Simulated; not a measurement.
**CH7FGeSi: rigid torsion scan**

Aim: a rigid torsion scan, for CH7FGeSi, run from a script. SMILES: [CH3][GeH2][SiH2]F.

Computed with the Python package of the program. Level of theory: PBE+D4/def2-SVP.

### 1 The system

Bond lengths: C1–Ge2 1.897 Å, Ge2–Si3 2.311 Å, Si3–F4 1.751 Å, C1–H5 1.078 Å, C1–H6 1.169 Å, C1–H7 1.129 Å, Ge2–H8 1.527 Å, Ge2–H9 1.551 Å, Si3–H10 1.474 Å, Si3–H11 1.451 Å. Angles (14 of 18 angles, heavy atoms first): C1–Ge2–Si3 109.2°, Ge2–Si3–F4 106.8°, C1–Ge2–H8 110.3°, C1–Ge2–H9 107.3°, Si3–Ge2–H8 110.4°, Si3–Ge2–H9 109.3°, Ge2–C1–H5 113.5°, Ge2–C1–H6 110.4°, Ge2–C1–H7 111.9°, Ge2–Si3–H10 110.0°, Ge2–Si3–H11 111.3°, F4–Si3–H10 106.7°, F4–Si3–H11 111.0°, H8–Ge2–H9 110.3°.

No structure file is read: the coordinates are typed or built in the script.

### 2 Script

The input, ch7fgesi_torsion.py:

```python
# -*- coding: utf-8 -*-
import dft as az
from ase import Atoms

BASIS = "def2-SVP"
XC = "pbe"
DISPERSION = "d4"
FMAX = 0.02

atoms = Atoms(["C", "Ge", "Si", "F", "H", "H", "H", "H", "H", "H", "H"], positions=[
    (0.1751, 1.5546, -0.6402),
    (0.3707, -0.3292, -0.7447),
    (-0.5077, -1.2917, 1.1637),
    (0.4091, -0.6636, 2.5171),
    (0.663, 1.991, 0.2169),
    (-0.9555, 1.8443, -0.5672),
    (0.5596, 2.0707, -1.5677),
    (-0.3364, -0.8685, -1.9865),
    (1.8901, -0.6306, -0.8179),
    (-0.2839, -2.7489, 1.141),
    (-1.9188, -0.9851, 1.3059),
])

first = (
    az.Crystal.molecule_from_ase(atoms).calculation()
    .basis(gaussian=BASIS)
    .functional(XC, dispersion=DISPERSION)
    .accuracy("medium")
    .relax(force_tolerance=FMAX, max_steps=80)
)
atoms.positions = first.run(threads=1, backend="cpu").report["positions_ang"]

start = atoms.get_dihedral(2, 1, 0, 4)
energies = {}
for turn in range(0, 121, 15):
    turned = atoms.copy()
    turned.set_dihedral(2, 1, 0, 4, start + turn, indices=[0, 4, 5, 6])
    calc = (
        az.Crystal.molecule_from_ase(turned).calculation()
        .basis(gaussian=BASIS)
        .functional(XC, dispersion=DISPERSION)
        .accuracy("medium")
    )
    energies[round((start + turn) % 360)] = calc.run(threads=1, backend="cpu").report["free_energy_ev"]
floor = min(energies.values())
print("dihedral Si2-Ge1-C0-H4 (deg)   E - E(min) (eV)")
for angle, e in sorted(energies.items()):
    print(f"{angle:8d} {(e - floor):14.3f}  " + "#" * int(30 * (e - floor) / max(max(energies.values()) - floor, 1e-9)))
```

### 3 What the engine is handed

The package turns the script's settings into the engine's input (first run):

```yaml
crystal:
  periodic: [false, false, false]
  atoms:
    - { symbol: C, position_ang: [0.1751, 1.5546, -0.6402] }
    - { symbol: Ge, position_ang: [0.3707, -0.3292, -0.7447] }
    - { symbol: Si, position_ang: [-0.5077, -1.2917, 1.1637] }
    - { symbol: F, position_ang: [0.4091, -0.6636, 2.5171] }
    - { symbol: H, position_ang: [0.663, 1.991, 0.2169] }
    - { symbol: H, position_ang: [-0.9555, 1.8443, -0.5672] }
    - { symbol: H, position_ang: [0.5596, 2.0707, -1.5677] }
    - { symbol: H, position_ang: [-0.3364, -0.8685, -1.9865] }
    - { symbol: H, position_ang: [1.8901, -0.6306, -0.8179] }
    - { symbol: H, position_ang: [-0.2839, -2.7489, 1.141] }
    - { symbol: H, position_ang: [-1.9188, -0.9851, 1.3059] }
accuracy: medium
basis:
  gaussian:
    orbitals: def2-SVP
hamiltonian:
  xc: pbe
  dispersion: d4
relax:
  f_tol: 0.02
  max_steps: 80
```

### 4 Running it

Run with:

```
> python ch7fgesi_torsion.py
```

Output:

```text
dihedral Si2-Ge1-C0-H4 (deg)   E - E(min) (eV)
      56          0.000
      71          0.007  ####
      86          0.025  ##############
     101          0.043  #########################
     116          0.051  ##############################
     131          0.043  #########################
     146          0.025  ##############
     161          0.007  ####
     176          0.000
```

It took 74 s on 1 thread of Arm Neoverse V1, shared host; peak memory 0.23 GiB.

### 5 How the relaxation of run 0 went

Step by step:

| step | E - E(step 1) (eV) | largest force component (eV/Å) |
| --- | --- | --- |
| 1 | 0.0000 | 2.1381 |
| 2 | -0.2731 | 1.2840 |
| 3 | -0.3370 | 0.6450 |
| 4 | -0.3544 | 0.1830 |
| 5 | -0.3569 | 0.0436 |
| 6 | -0.3573 | 0.0232 |
| 7 | -0.3575 | 0.0164 |
| 8 | -0.3577 | 0.0168 |

Step 1 is the start.

Before: Bond lengths: C1–Ge2 1.897 Å, Ge2–Si3 2.311 Å, Si3–F4 1.751 Å, C1–H5 1.078 Å, C1–H6 1.169 Å, C1–H7 1.129 Å, Ge2–H8 1.527 Å, Ge2–H9 1.551 Å, Si3–H10 1.474 Å, Si3–H11 1.451 Å. Angles (14 of 18 angles, heavy atoms first): C1–Ge2–Si3 109.2°, Ge2–Si3–F4 106.8°, C1–Ge2–H8 110.3°, C1–Ge2–H9 107.3°, Si3–Ge2–H8 110.4°, Si3–Ge2–H9 109.3°, Ge2–C1–H5 113.5°, Ge2–C1–H6 110.4°, Ge2–C1–H7 111.9°, Ge2–Si3–H10 110.0°, Ge2–Si3–H11 111.3°, F4–Si3–H10 106.7°, F4–Si3–H11 111.0°, H8–Ge2–H9 110.3°.

After: Bond lengths: C1–Ge2 1.973 Å, Ge2–Si3 2.391 Å, Si3–F4 1.651 Å, C1–H5 1.107 Å, C1–H6 1.108 Å, C1–H7 1.107 Å, Ge2–H8 1.556 Å, Ge2–H9 1.555 Å, Si3–H10 1.506 Å, Si3–H11 1.507 Å. Angles (14 of 18 angles, heavy atoms first): C1–Ge2–Si3 109.6°, Ge2–Si3–F4 107.3°, C1–Ge2–H8 110.3°, C1–Ge2–H9 109.8°, Si3–Ge2–H8 109.5°, Si3–Ge2–H9 109.8°, Ge2–C1–H5 109.6°, Ge2–C1–H6 110.3°, Ge2–C1–H7 110.5°, Ge2–Si3–H10 113.2°, Ge2–Si3–H11 111.5°, F4–Si3–H10 108.2°, F4–Si3–H11 107.6°, H8–Ge2–H9 107.8°.

Run 0 is this relaxation; the runs after it count from 1.

### 6 The engine's runs

The 9 runs, in the order started:

```tsv
run	turn (°)	energy from run 1 (eV)	SCF cycles	CPU time (s)
1	0	0.0000	18	3.4
2	15	0.0074	18	3.4
3	30	0.0249	18	3.5
4	45	0.0430	18	3.4
5	60	0.0508	18	3.4
6	75	0.0430	18	3.4
7	90	0.0245	18	3.8
8	105	0.0071	18	3.4
9	120	0.0005	18	3.4
```

### 7 What came out

| quantity | value |
| --- | --- |
| runs compared | 9 |
| range of energy | 0.051 eV |
| lowest point, turn (°) | 0 |

In words: The lowest point lies at a turn of 0°, the highest 0.051 eV (4.9 kJ/mol) above it at 60°. The grid can miss the true lowest and highest points, and the rest of the molecule is held rigid. Run 0: The relaxation took 7 moves; the largest shift is 0.155 Å, of atom 10 (H). The scan is rigid and the energies are electronic, in a modest basis. With rigid groups the curve can differ much from the relaxed path, the start wasn't checked as a minimum of this torsion, and equivalent turns needn't return to the same energy.
